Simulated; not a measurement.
# Two self-consistent states of Cu2GePbAuO6

An SCF can end in more than one state. Here Cu2GePbAuO6, an interface of two films, is run from each state found earlier: which lies lowest, and what else changes?

Program: an electronic-structure code. Level of theory: DFT, r2SCAN, plane waves, PAW. These are calculated values, not measurements.

### 1 The system as given

Cell: a = 6.013 Å, b = 5.494 Å, c = 9.494 Å, α = 90.17°, β = 89.99°, γ = 116.75°. Nearest neighbours (Å) of the first eight atoms: Pb1: 1 Cu at 2.26, 2 O at 2.29 to 2.37; Pb2: 1 Ge at 2.10, 2 O at 2.34 to 2.35; Au3: 3 O at 1.74 to 2.06; Au4: 4 O at 2.08 to 2.10; O5: 2 Au at 2.06 to 2.09, 1 Pb at 2.34; O6: 1 Au at 2.08, 1 Pb at 2.37; O7: 1 Au at 2.10, 1 Pb at 2.29, 1 Cu at 2.35; O8: 2 Au at 1.97 to 2.09, 1 Pb at 2.35.

As a file:

```xyz
22
Lattice="6.0126 -0.0283 0.0007 -2.4960 -4.8942 -0.0079 0.0011 0.0148 9.4938" Properties=species:S:1:pos:R:3 pbc="T T T"
Pb    3.2799   -2.8548    0.8428
Pb    1.1711   -4.8654    2.7214
Au   -1.6668   -3.3655    3.8731
Au    0.4253   -1.3866    1.7739
O     1.4249   -0.3512    3.2944
O    -1.7163   -4.8890    0.2673
O    -0.5367   -2.4937    0.2691
O     0.1243   -2.8324    3.2498
Cu    2.8750   -3.2999    6.4965
Cu    1.1216   -0.8027    6.5154
Cu    1.6197   -2.5873    8.8229
Cu   -0.1448   -3.2655    6.4849
Ge    4.3797   -0.9249    8.2249
Ge    3.8683   -0.6739    4.7002
O    -1.2168   -4.2436    7.7289
O     2.9664   -1.7927    7.7970
O    -0.0340   -4.8375    5.3980
O     1.7408   -4.1668    7.7727
O     0.9831   -2.2113    5.2497
O     4.0092   -2.3436    5.2230
O    -0.2265   -1.6072    7.6042
O     2.7908   -4.6656    5.1984
```

The states: A, Cu9 up (collinear spin); B, no atom with a moment over 0.3 μB (no spin polarisation). Each run reads its own saved solution as saved_state.

### 2 Run from state A

Input file input.yaml:

```yaml
crystal:
  lattice:
    - [6.01261, -0.028344, 0.000681]
    - [-2.495969, -4.894181, -0.007937]
    - [0.00107, 0.014784, 9.493759]
  atoms:
    - { symbol: Pb, position: [0.785855, 0.57903, 0.089205] }
    - { symbol: Pb, position: [0.606297, 0.991472, 0.287437] }
    - { symbol: Au, position: [0.008659, 0.688837, 0.408537] }
    - { symbol: Au, position: [0.188099, 0.282793, 0.187077] }
    - { symbol: O, position: [0.266502, 0.071256, 0.347044] }
    - { symbol: O, position: [0.128952, 0.99828, 0.028983] }
    - { symbol: O, position: [0.121983, 0.508905, 0.028759] }
    - { symbol: O, position: [0.260655, 0.578253, 0.342776] }
    - { symbol: Cu, position: [0.756981, 0.671943, 0.684803], spin: 1.0 }
    - { symbol: Cu, position: [0.254747, 0.164611, 0.686406], spin: 1.0 }
    - { symbol: Cu, position: [0.488665, 0.528636, 0.929749], spin: 1.0 }
    - { symbol: Cu, position: [0.253015, 0.667814, 0.683606], spin: 1.0 }
    - { symbol: Ge, position: [0.805867, 0.186922, 0.86645] }
    - { symbol: Ge, position: [0.699383, 0.135143, 0.495146] }
    - { symbol: O, position: [0.158063, 0.868616, 0.814814] }
    - { symbol: O, position: [0.644754, 0.365043, 0.821536] }
    - { symbol: O, position: [0.404302, 0.98779, 0.569382] }
    - { symbol: O, position: [0.642288, 0.850138, 0.819386] }
    - { symbol: O, position: [0.350809, 0.451453, 0.553315] }
    - { symbol: O, position: [0.864089, 0.475503, 0.550484] }
    - { symbol: O, position: [0.099276, 0.330233, 0.801232] }
    - { symbol: O, position: [0.858421, 0.949978, 0.548294] }
kpoints:
  mp_grid: { grid: [4, 4, 2], shift: [0.0, 0.5, 0.5] }
magnetization:
  spin_polarized: true
scf:
  occupations: { method: gaussian, width: 0.0125 }
  lower_state_search: "off"
  max_iter: 200
hamiltonian:
  pseudopotentials: { kind: paw }
  xc: r2scan
basis:
  ecutwfc: 500
  fft_grid_basis: typed
output:
  forces: true
  stress: true
  eigenvalues: true
  bader: true
  populations: true
  elf: true
  write_potential: true
  volumetric_format: npy
  dos:
    e_range: [-12, 8]
    de: 0.05
    projected: { site_lists: { Au: [Au], Cu: [Cu], Ge: [Ge], O: [O], Pb: [Pb] } }
checkpoint:
  read: saved_state
```

### 4 State B: the run

Edit input.yaml of step 2 so:

```diff
@@ -14,6 +14,6 @@
     - { symbol: O, position: [0.260655, 0.578253, 0.342776] }
-    - { symbol: Cu, position: [0.756981, 0.671943, 0.684803], spin: 1.0 }
-    - { symbol: Cu, position: [0.254747, 0.164611, 0.686406], spin: 1.0 }
-    - { symbol: Cu, position: [0.488665, 0.528636, 0.929749], spin: 1.0 }
-    - { symbol: Cu, position: [0.253015, 0.667814, 0.683606], spin: 1.0 }
+    - { symbol: Cu, position: [0.756981, 0.671943, 0.684803] }
+    - { symbol: Cu, position: [0.254747, 0.164611, 0.686406] }
+    - { symbol: Cu, position: [0.488665, 0.528636, 0.929749] }
+    - { symbol: Cu, position: [0.253015, 0.667814, 0.683606] }
     - { symbol: Ge, position: [0.805867, 0.186922, 0.86645] }
@@ -31,3 +31,3 @@
 magnetization:
-  spin_polarized: true
+  spin_polarized: false
 scf:
```

(Steps that only read results are left out.)

What does the calculation give? Wanted: for each run, free energy; largest site moment; size of the net moment; gap; pressure; largest force.

**Answer**, as computed:

| state | free energy (meV/atom) | largest site moment (μB) | size of the net moment (μB/cell) | gap (eV) | pressure (GPa) | largest force (eV/Å) | SCF cycles |
| --- | --- | --- | --- | --- | --- | --- | --- |
| A | 0.0 | 0.57 | 0.25 | metal | 13.7 | 12.74 | 17 |
| B | 8.1 | – | – | metal | 13.6 | 12.70 | 15 |

What this shows: State A wins by 8.1 meV per atom over B. Not all runs allow spin: where it is off, the gap in energy is mostly the cost of forbidding moments, not two ends of one search.

Keep in mind: the k mesh is coarse if the cell is a metal; atoms or cell far from equilibrium.

Run times: of two timed runs behind this (inputs of 22 atoms), the shorter took 2.9 min of wall time and the longer 5.3 min, on 4 threads (processor not recorded). The program was a development build.
